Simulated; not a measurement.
# GdRh: the cost of one run

Computed with an electronic-structure code (DFT PBE+U, scalar-relativistic, plane waves, PAW, unless a step's input says otherwise).

## Step 1: The structure to begin with

It takes space group Pm-3m (No. 221, cubic). Conventional cell: a = 3.474 Å, b = 3.474 Å, c = 3.474 Å, α = 90.00°, β = 90.00°, γ = 90.00°. Gd (site symmetry m-3m) is surrounded by 8 Rh at 3.01 Å. Rh (site symmetry m-3m) is surrounded by 8 Gd at 3.01 Å.

Structure file:

```cif
data_structure
_symmetry_space_group_name_H-M 'P 1'
_symmetry_Int_Tables_number 1
_cell_length_a 3.4744
_cell_length_b 3.4744
_cell_length_c 3.4744
_cell_angle_alpha 90.000
_cell_angle_beta 90.000
_cell_angle_gamma 90.000
_cell_volume 41.94
loop_
_atom_site_label
_atom_site_type_symbol
_atom_site_fract_x
_atom_site_fract_y
_atom_site_fract_z
_atom_site_occupancy
Gd1 Gd 0.00000 0.00000 0.00000 1
Rh1 Rh 0.50000 0.50000 0.50000 1
```

This cell was relaxed beforehand with the same method: volume 20.97 Å³/atom, gap on the mesh none (metal), site moments up to 7.1 μB.

## Step 2: A coarse run to find the state of the open shells

File input.yaml:

```yaml
crystal:
  lattice:
    - [3.4743844596, 0.0, 0.0]
    - [0.0, 3.4743844596, 0.0]
    - [0.0, 0.0, 3.4743844596]
  atoms:
    - { symbol: Gd, position: [0.0, 0.0, 0.0], spin: 7.78 }
    - { symbol: Rh, position: [0.5, 0.5, 0.5], spin: -0.16 }
basis:
  ecutwfc: 420
kpoints:
  mp_grid: { grid: [5, 5, 5] }
hamiltonian:
  xc: pbe
  hubbard: { sites: [{ species: Gd, l: f, u_eff: 6.0 }] }
scf:
  occupations: { method: gaussian, width: 0.1 }
output:
  forces: true
  stress: true
  eigenvalues: true
  hubbard: { sites: [{ species: Gd, l: f }] }
  populations: true
magnetization:
  spin_polarized: true
```

Launch:

```bash
$ dft run input.yaml --threads 4 --pin off --max-ram 10240MiB --backend cpu --events-out ev --progress --plain --runs-dir out
```

What time and memory should one allow on 4 threads of Arm Neoverse V2, shared host?

About 1.8 s, with a peak of 0.4 GiB.
